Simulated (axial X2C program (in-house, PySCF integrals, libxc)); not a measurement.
# CrC⁻: from the state search to constants, part 2 of 2

Computed with an in-house X2C program for linear molecules on PySCF integrals; all-electron X2C, Cr dyall-acv3z, C dyall-av3z.

## (9) PBE0, 2c

State followed: Ω = 3/2 (excess of +ω over −ω: ω = 1/2, ω = -3/2, ω = 5/2). 

Output at 1.742 Å:

```text
two-component X2C + atomic mean field  PBE0
basis functions 182  fitting functions 982  grid points 5075
iter        total energy     max residual
   1      -1082.226073115     3.50e+00
   2      -1084.713467613     3.39e+00
   3      -1085.759213068     3.30e+00
   4      -1087.368758250     2.21e+00
   5      -1087.973480166     7.54e-01
   6      -1088.013978695     8.43e-01
   7      -1088.027213952     2.96e-01
   8      -1088.172364202     3.51e-01
   9      -1088.264604861     1.97e-01
  10      -1088.299536259     1.02e-01
  11      -1088.307624330     4.99e-02
  12      -1088.311313725     3.28e-02
  13      -1088.312365514     2.42e-02
  14      -1088.313887544     2.29e-02
  15      -1088.314454886     8.76e-03
  16      -1088.314774408     1.69e-02
  17      -1088.315018322     5.13e-03
  18      -1088.315204538     6.60e-03
  19      -1088.315462439     7.53e-03
  20      -1088.315657605     3.81e-03
  21      -1088.315738014     3.85e-03
  22      -1088.315778070     4.70e-03
  23      -1088.315811880     2.48e-03
  24      -1088.315833882     1.86e-03
  25      -1088.315847105     7.88e-04
  26      -1088.315858446     1.17e-03
  27      -1088.315862687     9.70e-04
  28      -1088.315864472     4.81e-04
  29      -1088.315865559     2.74e-04
  30      -1088.315866358     3.18e-04
  31      -1088.315866899     1.79e-04
  32      -1088.315867154     2.82e-04
  33      -1088.315867299     1.60e-04
  34      -1088.315867432     2.83e-04
  35      -1088.315867551     1.20e-04
  36      -1088.315867606     1.06e-04
  37      -1088.315867642     6.61e-05
  38      -1088.315867664     3.60e-05
  39      -1088.315867673     5.93e-05
  40      -1088.315867681     3.18e-05
  41      -1088.315867685     3.35e-05
  42      -1088.315867689     3.05e-05
  43      -1088.315867690     1.67e-05
converged
one-electron -1589.98745963  Coulomb 512.55526451  exact exchange -13.28310953  xc functional -41.08163565  nuclear repulsion 43.74369597  atomic mean-field constant -0.26262335
```

Along the bond, energies from the lowest point:

| R (Å) | E (eV) | μ (D) | HOMO (eV) | LUMO (eV) | iterations |
| --- | --- | --- | --- | --- | --- |
| 1.637 | 0.0636 | -2.35 | 0.11 | 1.80 | 45 |
| 1.690 | 0.0140 | -2.53 | 0.08 | 1.80 | 45 |
| 1.742 | 0.0000 | -2.67 | 0.05 | 1.80 | 43 |
| 1.803 | 0.0192 | -2.80 | 0.03 | 1.80 | 43 |
| 1.864 | 0.0678 | -2.92 | 0.01 | 1.80 | 42 |
| 1.942 | 0.1613 | -3.05 | -0.02 | 1.80 | 42 |

Dipoles are positive if C is the positive end and refer to the centre of mass.

Outer spinors at the reference distance:

| ω | occupied | ε (eV) | atomic character | λ mixture |
| --- | --- | --- | --- | --- |
| -1/2 | yes | -9.20 | 63% C s, 12% Cr p, 12% Cr d | 100% σ |
| 1/2 | yes | -7.01 | 56% C s, 20% Cr d, 10% Cr s | 100% σ |
| -1/2 | yes | -1.00 | 83% Cr d, 15% C p | 100% π |
| 3/2 | yes | -0.97 | 83% Cr d, 15% C p | 100% π |
| -3/2 | yes | -0.86 | 98% Cr d | 100% δ |
| 5/2 | yes | -0.80 | 98% Cr d | 100% δ |
| 1/2 | yes | -0.79 | 64% Cr d, 13% Cr s, 11% C p | 100% σ |
| -1/2 | yes | -0.48 | 73% C p, 14% Cr d, 5% Cr s | 100% σ |
| 1/2 | yes | -0.47 | 68% C p, 20% Cr d, 8% Cr p | 100% π |
| -3/2 | yes | -0.46 | 68% C p, 20% Cr d, 8% Cr p | 100% π |
| 1/2 | yes | 0.05 | 39% Cr s, 32% Cr p, 22% C p | 100% σ |
| 1/2 | no | 1.80 | 92% Cr p, 6% Cr s | 100% σ |
| -1/2 | no | 1.85 | 99% Cr p | 100% π |
| 3/2 | no | 1.85 | 99% Cr p | 100% π |
| -1/2 | no | 1.96 | 98% Cr p | 100% σ |

PBE0 fields in the half plane through the axis: z from -2.4 to 3.9 Å across, distance from the axis 0.15 to 2.25 Å upwards; Cr lies at z = 0 and C at z = 1.742 Å; the ELF is damped to zero where the density is low.

log10 density (e/bohr³). Ten even steps from '0' (-4.02 ) to '9' (1.40 ):
```
1111112222221111111000
1112222222222222211100
1122223333333333222110
1222333333333333332211
2223334444444444433221
2233345565555555443221
2233446777655665543321
2233456898666686544321
```

ELF. Ten even steps from '0' (0.00 ) to '9' (0.95 ):
```
3555543221111111100000
6776543222222333221000
7887543222234555443210
8887532111246676665320
9886422221247888876531
9875312454248888988642
9874225888448648998753
9874237585647092999763
```

Re = 1.740 Å, ωe = 541 cm⁻¹, Be = 0.5715 cm⁻¹, De = 2.67 eV, μ = -2.66 D.

## (10) HF, 2c

The SCF at the reference distance of 1.742 Å:

```text
two-component X2C + atomic mean field  HF
basis functions 182  fitting functions 982  grid points 5075
iter        total energy     max residual
   1      -1087.083560631     1.94e-01
   2      -1087.132482009     2.25e-02
   3      -1087.154007393     7.43e-02
   4      -1087.158004024     2.22e-02
   5      -1087.159869151     1.31e-02
   6      -1087.160215265     9.26e-03
   7      -1087.160418129     2.18e-03
   8      -1087.160477291     1.46e-03
   9      -1087.160489322     1.11e-03
  10      -1087.160493520     1.58e-04
  11      -1087.160494000     8.01e-05
  12      -1087.160494146     7.41e-05
  13      -1087.160494183     1.77e-05
  14      -1087.160494191     8.65e-06
  15      -1087.160494193     6.97e-06
  16      -1087.160494194     1.58e-06
converged
one-electron -1590.38944359  Coulomb 513.19740694  exact exchange -53.44953016  xc functional 0.00000000  nuclear repulsion 43.74369597  atomic mean-field constant -0.26262335
```

No constants are quoted: the lowest point is the long end of the scan.

## (11) r2SCAN0, 2c

The SCF at the reference distance of 1.742 Å:

```text
two-component X2C + atomic mean field  r2SCAN0
basis functions 182  fitting functions 982  grid points 5075
iter        total energy     max residual
   1      -1088.480520877     6.31e-02
   2      -1088.482852874     6.74e-03
   3      -1088.483195517     1.25e-02
   4      -1088.483491179     6.59e-03
   5      -1088.483524267     1.22e-03
   6      -1088.483550294     1.44e-03
   7      -1088.483552666     9.33e-05
   8      -1088.483553121     1.05e-04
   9      -1088.483553245     1.60e-05
  10      -1088.483553265     8.95e-06
  11      -1088.483553270     3.37e-06
converged
one-electron -1590.25846164  Coulomb 512.88361301  exact exchange -13.30380873  xc functional -41.28596851  nuclear repulsion 43.74369597  atomic mean-field constant -0.26262335
```

No constants are quoted: too few points lie around the minimum for a second fit to confirm the first.

## (12) Correlated methods, 2c

Correlated methods: 11 electrons correlated (frozen shells, counted by type: Cr 3 s, 2 p; C 1 s), 297 virtual spinors in MP2, 90 natural virtuals in coupled cluster.

Output of the correlated part at 1.742 Å:

```text
correlated 11  virtual 297  natural virtual 90  E(MP2) -0.247134670  MP2 remainder -0.013160137
iter   CCSD correlation   residual
   1     -0.241447386   1.53e-01
   2     -0.251718072   9.40e-02
   3     -0.262279782   6.51e-02
   4     -0.267004739   3.90e-02
   5     -0.270166187   2.27e-02
   6     -0.270956097   1.16e-02
   7     -0.271360443   5.46e-03
   8     -0.271421454   2.48e-03
   9     -0.271422015   1.17e-03
  10     -0.271462899   5.72e-04
  11     -0.271445778   3.03e-04
  12     -0.271451262   1.78e-04
  13     -0.271447169   1.04e-04
  14     -0.271446722   6.05e-05
  15     -0.271446913   3.31e-05
  16     -0.271447018   1.53e-05
  17     -0.271447041   8.25e-06
  18     -0.271446980   4.89e-06
  19     -0.271446825   2.79e-06
  20     -0.271446800   1.46e-06
  21     -0.271446749   8.33e-07
  22     -0.271446743   4.85e-07
(T) -0.017348984  T1 0.1168  D1 0.1943  max T2 0.057
```

MP2: No constants are quoted: the lowest point is the long end of the scan.

CCSD: Re = 1.788 Å, ωe = 465 cm⁻¹, Be = 0.541 cm⁻¹, De = 2.21 eV. T1 at Re = 0.077 (Lee–Taylor, the printed value over √2).

CCSD(T): No constants are quoted: the points don't follow one smooth fit.

## (13) A higher determinant, 2c

State: Ω = 1/2 (excess of +ω over −ω: ω = -1/2, ω = -3/2, ω = 5/2).

Output at the reference distance:

```text
two-component X2C + atomic mean field  PBE0
basis functions 182  fitting functions 982  grid points 5075
iter        total energy     max residual
   1      -1082.590839783     3.07e+00
   2      -1084.467540733     2.97e+00
   3      -1085.667722428     2.89e+00
   4      -1086.778081588     2.29e+00
   5      -1087.757692563     4.72e-01
   6      -1088.087115266     3.88e-01
   7      -1088.128937811     1.97e-01
   8      -1088.214316617     2.31e-01
   9      -1088.228418931     1.62e-01
  10      -1088.265689070     1.00e-01
  11      -1088.274544114     6.74e-02
  12      -1088.285206648     3.69e-02
  13      -1088.288209368     3.33e-02
  14      -1088.290538010     1.68e-02
  15      -1088.291124120     7.52e-03
  16      -1088.291436509     4.96e-03
  17      -1088.291569343     4.44e-03
  18      -1088.291603008     3.16e-03
  19      -1088.291631269     3.75e-03
  20      -1088.291663027     2.97e-03
  21      -1088.291686753     1.99e-03
  22      -1088.291705664     1.35e-03
  23      -1088.291718914     1.01e-03
  24      -1088.291723877     1.78e-03
  25      -1088.291727299     4.82e-04
  26      -1088.291728690     6.02e-04
  27      -1088.291729742     2.14e-04
  28      -1088.291730377     2.73e-04
  29      -1088.291730719     2.22e-04
  30      -1088.291730925     1.85e-04
  31      -1088.291731045     1.09e-04
  32      -1088.291731116     8.45e-05
  33      -1088.291731147     7.23e-05
  34      -1088.291731188     1.12e-04
  35      -1088.291731229     8.70e-05
  36      -1088.291731246     1.02e-04
  37      -1088.291731268     6.60e-05
  38      -1088.291731280     4.11e-05
  39      -1088.291731287     4.39e-05
  40      -1088.291731292     3.66e-05
  41      -1088.291731295     2.86e-05
  42      -1088.291731299     2.07e-05
  43      -1088.291731303     1.57e-05
converged
one-electron -1589.33691466  Coulomb 511.90616874  exact exchange -13.28083855  xc functional -41.06121945  nuclear repulsion 43.74369597  atomic mean-field constant -0.26262335
```

| R (Å) | E above the lowest PBE0 point (eV) |
| --- | --- |
| 1.637 | 0.628 |
| 1.690 | 0.629 |
| 1.742 | 0.657 |
| 1.803 | 0.716 |
| 1.864 | 0.798 |
| 1.942 | 0.924 |

No constants are quoted: the lowest point is the short end of the scan.

## (14) The 2c curves together

Energy (eV) of the followed determinant, 2c, from each level's lowest point:

| R (Å) | PBE0 | HF | MP2 (spin-contaminated) | CCSD | CCSD(T) | r2SCAN0 |
| --- | --- | --- | --- | --- | --- | --- |
| 1.637 | 0.064 | 1.428 | 0.336 | 0.121 | 0.059 | 0.199 |
| 1.690 | 0.014 | 1.029 | 0.210 | 0.045 | 0.011 | 0.095 |
| 1.742 | 0.000 | 0.707 | 0.118 | 0.007 | 0.000 | 0.032 |
| 1.803 | 0.019 | 0.415 | 0.048 | 0.000 | 0.027 | 0.000 |
| 1.864 | 0.068 | 0.196 | 0.010 | 0.018 | 0.076 | 0.004 |
| 1.942 | 0.161 | 0.000 | 0.000 | 0.070 | 0.166 | 0.049 |

Time for the job: 3.3 min (1 thread of AMD EPYC 7B13 (Zen 3), shared host); peak memory 0.7 GiB.

## (15) Results

The summary covers parts 1 to 2.

Lowest determinant that the search found at its distance, spin-free: M_S = 3/2, Λ = 0 (beyond closed shells: σα, δ+α, δ-α).

Lowest determinant that the search found at its distance, 2c: Ω = 3/2 (excess of +ω over −ω: ω = 1/2, ω = -3/2, ω = 5/2).

```csv
Hamiltonian,level,Re (Å),ωe (cm⁻¹),De (eV)
spin-free,PBE0,1.740,542,2.67
2c,PBE0,1.740,541,2.67
2c,CCSD,1.788,465,2.21
```

No constants: spin-free HF (the lowest point is the long end of the scan); spin-free MP2 (the lowest point is the long end of the scan); spin-free CCSD (the points don't follow one smooth fit); spin-free CCSD(T) (the points don't follow one smooth fit); spin-free r2SCAN0 (too few points lie around the minimum for a second fit to confirm the first); 2c HF (the lowest point is the long end of the scan); 2c MP2 (the lowest point is the long end of the scan); 2c CCSD(T) (the points don't follow one smooth fit); 2c r2SCAN0 (too few points lie around the minimum for a second fit to confirm the first). Spin-free ⟨S²⟩ is off its pure value at PBE0 5.11.

Time per point (s) on 1 thread of AMD EPYC 7B13 (Zen 3), shared host (2c runs; CCSD comes with the CCSD(T) run); the times are rough: PBE0 1.8.

In words: At PBE0, going from spin-free to two-component changes Re by -1 mÅ, ωe by -0.1 %; the spin-free picture holds up (part of it comes from the scalar share of the two-electron terms). De moves by 0.00 eV; both De rest on single-determinant atoms, which can miss part of an open shell's spin–orbit lowering. The highest occupied level is positive at the mean-field levels quoted, but negative in the Hartree–Fock runs, so self-interaction plays a part.

De refers to Cr + C-, each in the lowest determinant found, which need not be this curve's own limit. Each curve is one determinant whose occupation by symmetry is held fixed; it was picked as the lowest of a PBE0 search that is not exhaustive. De is counted from the lowest determinant-based energies of the atoms at the same level, without counterpoise correction. Density functionals use the spin component along the axis (collinear). Coupled cluster ran in a truncated set of natural virtual spinors; the MP2 energy of the rest was added. With several unpaired electrons one determinant need not be a pure state. The spin-free determinant is spin-contaminated at some levels. T1 at Re is 0.077 (Lee–Taylor), above the customary mark of 0.02.

Time and hardware: 13 timed runs behind this (inputs of 2 atoms) took 4 to 38 s of wall time each (median 11 s), on one thread of AMD EPYC 7B13 (Zen 3). The machines were shared, so the times are rough.
